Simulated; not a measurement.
# ZrSnTe: from a guess to a relaxed structure, part 2 of 2

Aim: relax a trial structure of ZrSnTe and see where it ends.

DFT PBE, scalar-relativistic, plane waves, PAW. Earlier steps stand in the parts before.

## 4. Spin check on a coarse mesh

input.yaml

```yaml
crystal:
  lattice:
    - [4.0363581361, 0.0, 0.0]
    - [0.0, 4.0363581361, 0.0]
    - [0.0, 0.0, 5.9227155414]
  atoms:
    - { symbol: Zr, position: [0.0, 0.0, 0.5], spin: 1.0 }
    - { symbol: Sn, position: [0.0, 0.0, 0.0] }
    - { symbol: Te, position: [0.5, 0.5, 0.5] }
basis:
  ecutwfc: 420
kpoints:
  mp_grid: { grid: [4, 4, 4] }
hamiltonian:
  xc: pbe
scf:
  occupations: { method: gaussian, width: 0.1 }
  lower_state_search: "off"
output:
  forces: true
  stress: true
  eigenvalues: true
  populations: true
magnetization:
  spin_polarized: true
```

Started as:

```sh
dft run input.yaml --threads 1 --pin off --max-ram 2560MiB --backend cpu --events-out ev --progress --plain --runs-dir out
```

Log, shortened:

```text
[...]
SCF converged after 16 iterations
Magnetization: 0.1558 μB (21.0779 up, 20.9221 down)
Absolute magnetization: 0.1964 μB (∫|ρ↑−ρ↓|, with the PAW one-centre terms)
Spin contamination: 0.0187 ħ² per cell (⟨S²⟩ above its minimum at these occupations)
Per-site moments (μB) at R_I (Å): [(0.09380036557585711, 1.1773311863501938), (-0.007038145779611733, 1.22156008041375), (0.005714695568670089, 1.1773311863501938)]
Free energy (F): -17188.344874 eV
[...]
E sigma→0 (E₀):  -17188.335625 eV
Entropy (-TS):   -0.018497 eV (-6.166 meV/atom)
Fermi energy:    9.181180 eV
[...]
--- Forces (eV/Å), atoms counted from 1 ---
  atom   1  Zr    -0.00000000    -0.00000000     0.00000000
  atom   2  Sn    -0.00000000     0.00000000     0.00000000
  atom   3  Te     0.00000000     0.00000000     0.00000000
[...]
--- Stress (GPa, compression-positive) ---
       -0.261588       0.000000       0.000000
        0.000000      -0.261588       0.000000
        0.000000       0.000000       0.142560
  P = ⅓ Tr σ = -0.1269 GPa (-1.269 kbar)
--- Band table (eV; the first three rows and the last of 36) ---
  k-point 0 ↑: bands = ["-40.4680", "-28.1053", "-28.1026", "-28.0805", "-28.0805", "-28.0629", "-18.5855", "-18.5855", "-18.3963", "-12.2415", "-12.2210", "-12.0841", "-12.0807", "-12.0807", "-3.1976", "1.7684", "5.4891", "7.3147", "7.3147", "7.5132", "9.4485", "9.9442", "9.9442", [...]
--- Löwdin populations: 3 sites ---
  site symbol       q [e]    m [muB]
     0     Zr     11.7636     0.1673
     1     Sn     14.1398    -0.0208
     2     Te     15.9711     0.0012
  spilling = 0.002988 (of n_electrons = 42.000000)
```

Wall time 11 s (1 thread of Arm Neoverse V1, shared host); peak memory 0.41 GiB.

Per atom:

```csv
atom,moment in the atom's sphere (μB),Löwdin electrons
Zr1,0.09,11.76
Sn2,-0.01,14.14
Te3,0.01,15.97
```

The same cell is solved with trial moments on Zr. The largest site moment that stays is 0.09 μB and the cell's total 0.16 μB. The workflow keeps spin only above 0.25 μB on a site, so the next run goes without spin.

## 5. Relaxation on the finer mesh

The end of the coarse run is made exact in the group found at a tolerance of 0.06 Å and reduced to its primitive cell.

input.yaml

```yaml
crystal:
  lattice:
    - [4.0363581361, 0.0, 0.0]
    - [0.0, 4.0363581361, 0.0]
    - [0.0, 0.0, 5.9227155414]
  atoms:
    - { symbol: Zr, position: [0.0, 0.0, 0.5] }
    - { symbol: Sn, position: [0.0, 0.0, 0.0] }
    - { symbol: Te, position: [0.5, 0.5, 0.5] }
basis:
  ecutwfc: 420
kpoints:
  mp_grid: { grid: [12, 12, 8] }
hamiltonian:
  xc: pbe
scf:
  occupations: { method: gaussian, width: 0.1 }
output:
  forces: true
  stress: true
  eigenvalues: true
relax:
  adjacent_minimum: "off"
  f_tol: 0.01
  max_steps: 80
  cell: { stress_tol: 0.05 }
```

Started as:

```sh
dft run input.yaml --threads 1 --pin off --max-ram 2560MiB --backend cpu --events-out ev --progress --plain --runs-dir out
```

Log, shortened:

```text
Warning: RAYON_NUM_THREADS=1 ignored (pool sized by the plan → 1); use --threads N
[...]
Pseudopotentials: kind: paw
Pseudopotential: Zr, paw, valence charge 12, recommended cutoff 420 eV (normal), Zr.paw
Pseudopotential: Sn, paw, valence charge 14, recommended cutoff 420 eV (normal), Sn.paw
Pseudopotential: Te, paw, valence charge 16, recommended cutoff 420 eV (normal), Te.paw
Functional definition: PBE
[...]
Crystal: 3 atoms, lattice volume = 96.494 Å³
Basis set: ecut = 420 eV, 1875 PW (Γ), exchange–correlation on 54×54×80 points (8 copies of the dense FFT grid, shifted against one another)
Bands: 26, of which v1, the nominal top of the filled ones, is band 21 counted from 1 (20 counted from 0)
Symmetry: 16 space group operations
Space group: P4/mmm (ITA 123), of the structure as read, at distance tolerance 4.6e-5 Å
k-points: 140 of 1152
[...]
  atom   2  Sn    -0.00000000     0.00000000     0.00000000
  atom   3  Te     0.00000000     0.00000000     0.00000000
[...]
--- Stress (GPa, compression-positive) ---
        0.018878       0.000000       0.000000
        0.000000       0.018878       0.000000
        0.000000       0.000000      -0.012165
  P = ⅓ Tr σ = 0.0085 GPa (0.085 kbar)
--- Band table (eV; the first three rows and the last of 140) ---
[... band rows left out ...]
[...]
--- Relaxed structure (3 steps of the walk, 3 accepted, 1 SCFs on fresh bases) ---
  F+E_penalty+E_count = -17188.33387373 eV   max|allowed force component| = 2.432e-30 eV/Å   (the final SCF, on the basis selected at the relaxed cell)
  cell:  # Å, volume = 95.8331 Å³
    - [4.033723897870515, 8.474227055006018e-35, 0.0]
    - [8.474227055006018e-35, 4.033723897870515, 0.0]
    - [0.0, 0.0, 5.889832912010014]
  atoms:
    - { symbol: Zr, position: [9.254012461793012e-35, 1.8638494384275956e-37, 0.5] }
    - { symbol: Sn, position: [-4.28685370838347e-36, -1.1928636405936612e-35, 0.0] }
    - { symbol: Te, position: [0.5, 0.5, 0.5] }
```

Run time: 82 s. Hardware: 1 thread of Arm Neoverse V1, shared host; peak memory 0.58 GiB.

The steps of the relaxation:

| step | energy from step 1 (eV/cell) | largest force component (eV/Å) | pressure (GPa) | volume (Å³) |
| --- | --- | --- | --- | --- |
| 1 | 0.0000 | 0.0000 | -0.34 | 96.49 |
| 2 | -0.0012 | 0.0000 | 0.12 | 95.66 |
| 3 | -0.0013 | 0.0000 | 0.01 | 95.83 |
| 4 | -0.0013 | 0.0000 | 0.01 | 95.83 |

Step 1 is the start. Step 4 repeats the geometry before it on a plane-wave basis chosen anew for that cell, so its energy need not be comparable with the rows above.

|  | before | after | change |
| --- | --- | --- | --- |
| a (Å) | 4.036 | 4.034 | -0.1 % |
| b (Å) | 4.036 | 4.034 | -0.1 % |
| c (Å) | 5.923 | 5.890 | -0.6 % |
| volume (Å³/atom) | 32.16 | 31.94 | -0.7 % |
| shortest distance (Å) | 2.854 | 2.852 | -0.1 % |
| space group (0.01 Å) | P4/mmm | P4/mmm | same |

The run keeps the 16 symmetry operations of the start, so it could not have lowered the symmetry.

## 6. Variant: occupations.method cold

input.yaml: that of step 5 with these lines changed.

```diff
@@ -16,7 +16,7 @@
 scf:
-  occupations: { method: gaussian, width: 0.1 }
+  occupations: { method: cold, width: 0.1 }
 output:
   forces: true
+  eigenvalues: true
   stress: true
-  eigenvalues: true
 relax:
```

Started as:

```sh
dft run input.yaml --threads 1 --pin off --max-ram 2560MiB --backend cpu --events-out ev --progress --plain --runs-dir out
```

Log, shortened:

```text
Warning: RAYON_NUM_THREADS=1 ignored (pool sized by the plan → 1); use --threads N
[...]
Pseudopotentials: kind: paw
Pseudopotential: Zr, paw, valence charge 12, recommended cutoff 420 eV (normal), Zr.paw
Pseudopotential: Sn, paw, valence charge 14, recommended cutoff 420 eV (normal), Sn.paw
Pseudopotential: Te, paw, valence charge 16, recommended cutoff 420 eV (normal), Te.paw
Functional definition: PBE
[...]
Crystal: 3 atoms, lattice volume = 96.494 Å³
Basis set: ecut = 420 eV, 1875 PW (Γ), exchange–correlation on 54×54×80 points (8 copies of the dense FFT grid, shifted against one another)
Bands: 26, of which v1, the nominal top of the filled ones, is band 21 counted from 1 (20 counted from 0)
Symmetry: 16 space group operations
Space group: P4/mmm (ITA 123), of the structure as read, at distance tolerance 4.6e-5 Å
k-points: 140 of 1152
[...]
  atom   2  Sn    -0.00000000     0.00000000     0.00000000
  atom   3  Te     0.00000000     0.00000000     0.00000000
[...]
--- Stress (GPa, compression-positive) ---
        0.015415       0.000000       0.000000
        0.000000       0.015415       0.000000
        0.000000       0.000000      -0.009182
  P = ⅓ Tr σ = 0.0072 GPa (0.072 kbar)
--- Band table (eV; the first three rows and the last of 140) ---
[... band rows left out ...]
[...]
--- Relaxed structure (3 steps of the walk, 3 accepted, 1 SCFs on fresh bases) ---
  F+E_penalty+E_count = -17188.32764633 eV   max|allowed force component| = 2.260e-30 eV/Å   (the final SCF, on the basis selected at the relaxed cell)
  cell:  # Å, volume = 95.8114 Å³
    - [4.033707256283544, 4.237113527503009e-35, 0.0]
    - [4.237113527503009e-35, 4.033707256283543, 0.0]
    - [0.0, 0.0, 5.88855394494116]
  atoms:
    - { symbol: Zr, position: [3.8830196633908237e-36, -1.0002658652894763e-35, 0.5] }
    - { symbol: Sn, position: [2.652879034028611e-35, 2.1123626968846085e-36, 0.0] }
    - { symbol: Te, position: [0.5, 0.5, 0.5] }
```

Wall time 81 s (1 thread of Arm Neoverse V1, shared host); peak memory 0.57 GiB.

```csv
run,ending,energy change,pressure (GPa),gap (eV),force (eV/Å),cycles,time
step 5,converged,0,0.0,0.00,0.00,-,82 s
variant,converged,-0.1 meV/atom (σ→0),0.0,0.00,0.00,20,81 s
```

Changing the smearing leaves the energy as it was (-0.1 meV/atom).

## 7. What came out

The summary covers parts 1 to 2. Changes of volume or cell count from the first structure of part 1.

| quantity | value |
| --- | --- |
| symmetry at the end (tolerance 0.05 Å) | space group P4/mmm (No. 123) |
| conventional cell | a = 4.034 Å, b = 4.034 Å, c = 5.890 Å, α = 90.00°, β = 90.00°, γ = 90.00° |
| volume | 31.94 Å³/atom |
| energy over the elements, grey Sn | -0.11 eV/atom |
| gap on the mesh | none (metal) |

What this shows: The space group P4/mmm (No. 123) is kept, and the volume per atom shrinks by 1.3 % from the first guess. It lies below the elements, which doesn't yet make it stable: competing phases were not computed in this session. No finished test with a distortion of lower symmetry is shown, so the end may be a saddle point. Spin-orbit coupling is left out for Te. Other magnetic orders were not searched.
